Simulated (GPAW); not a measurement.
Set up this calculation in GPAW 26.7.0, as a Python script.

```
Task                           : single point from a typed occupation
Functional                     : r2SCAN
Potentials or basis            : GPAW PAW data sets (gpaw-data 1.2.1)
Cutoff                         : 600 eV
Basis                          : pw
k mesh                         : 4 × 7 × 7
Occupations                    : gaussian, width 0.05 eV
Spin                           : collinear spin, antiferromagnetic start
Starting moments               : [7.0, -7.0, 0.0, 0.0] μB
Hubbard terms                  : Gd f U = 7 eV
Maxiter                        : 120
start of the occupation matrix : atoms
Convergence                    : density=0.0001 energy=1e-05
```

The structure of GdO lies in GdO.xyz:

```xyz
4
Lattice="5.6036275200 0.0000000000 0.0000000000 0.0000000000 2.8018137600 0.0000000000 0.0000000000 0.0000000000 2.8018137600" Properties=species:S:1:pos:R:3 pbc="T T T"
Gd     0.0000000000      0.0000000000      0.0000000000
Gd     2.8018137600      0.0000000000      0.0000000000
O      1.4009068800      1.4009068800      1.4009068800
O      4.2027206400      1.4009068800      1.4009068800
```

The cell comes from a database or a generator and needn't be the stable form of this composition.

One way to write it, as run:

run.py

```python
import numpy as np
from ase.io import read
from gpaw import PW
from gpaw.dft import DFT
from gpaw.hubbard import aoom

atoms = read('GdO.xyz')
atoms.set_initial_magnetic_moments([7.0, -7.0, 0.0, 0.0])

dft = DFT(atoms,
          mode=PW(600),
          xc='MGGA_X_R2SCAN+MGGA_C_R2SCAN',
          kpts={'size': (4, 7, 7), 'gamma': True},
          occupations={'name': 'methfessel-paxton', 'order': 0, 'width': 0.05},
          setups={'Gd': ':f,7.0'},
          nbands=51,
          convergence={'density': 0.0001, 'energy': 1e-05},
          maxiter=120,
          txt='gpaw.txt')
print(f'Energy: {dft.calculate_energy():.6f} eV')
print('Forces (eV/A):')
print(dft.calculate_forces().round(4))
print('Stress (eV/A^3):', dft.calculate_stress().round(6))
print('Moments:', dft.magmoms()[1][:, 2].round(3))
dft.write_converged()
dft.write_gpw_file('gs.gpw')
for a, l in {0: 3, 1: 3}.items():
    setup = dft.setups[a]
    for s, D_ii in enumerate(dft.density.D_asii[a]):
        n_mm = aoom(D_ii, l, setup.l_j, setup.n_j, setup.N0_q)[0]
        print(f'atom {a} spin {s} trace {n_mm.trace():.4f} eigenvalues', *np.linalg.eigvalsh(n_mm).round(3))
        np.savetxt(f'occupation-{a}-{s}.dat', n_mm, fmt='%8.4f')
```

Potentials or basis: GPAW PAW data sets (gpaw-data 1.2.1), pw.

Command:

```console
$ OMP_NUM_THREADS=1 python run.py
```

Results of the run:

The pressure is 48.1 GPa, the band gap on the k mesh is none (metal or under the smearing width) and the net moment is 0.00 μB per cell. The site moments are Gd +7.13, -7.13; O +0.00 μB.

Caveat: the cutoff is short for stress and forces, so pressures can be off by a GPa or more; one-centre terms of the f shell are cut off; the pressure on the cell as given is tens of GPa; the PAW data sets were made with another functional, which shifts forces and pressure a little; spin-orbit coupling is left out, which moves the levels of the heavy elements.

Wall time 3.5 min on 1 thread of Intel(R) Xeon(R) Processor @ 2.70GHz, on a shared host, peak memory 1 GiB.
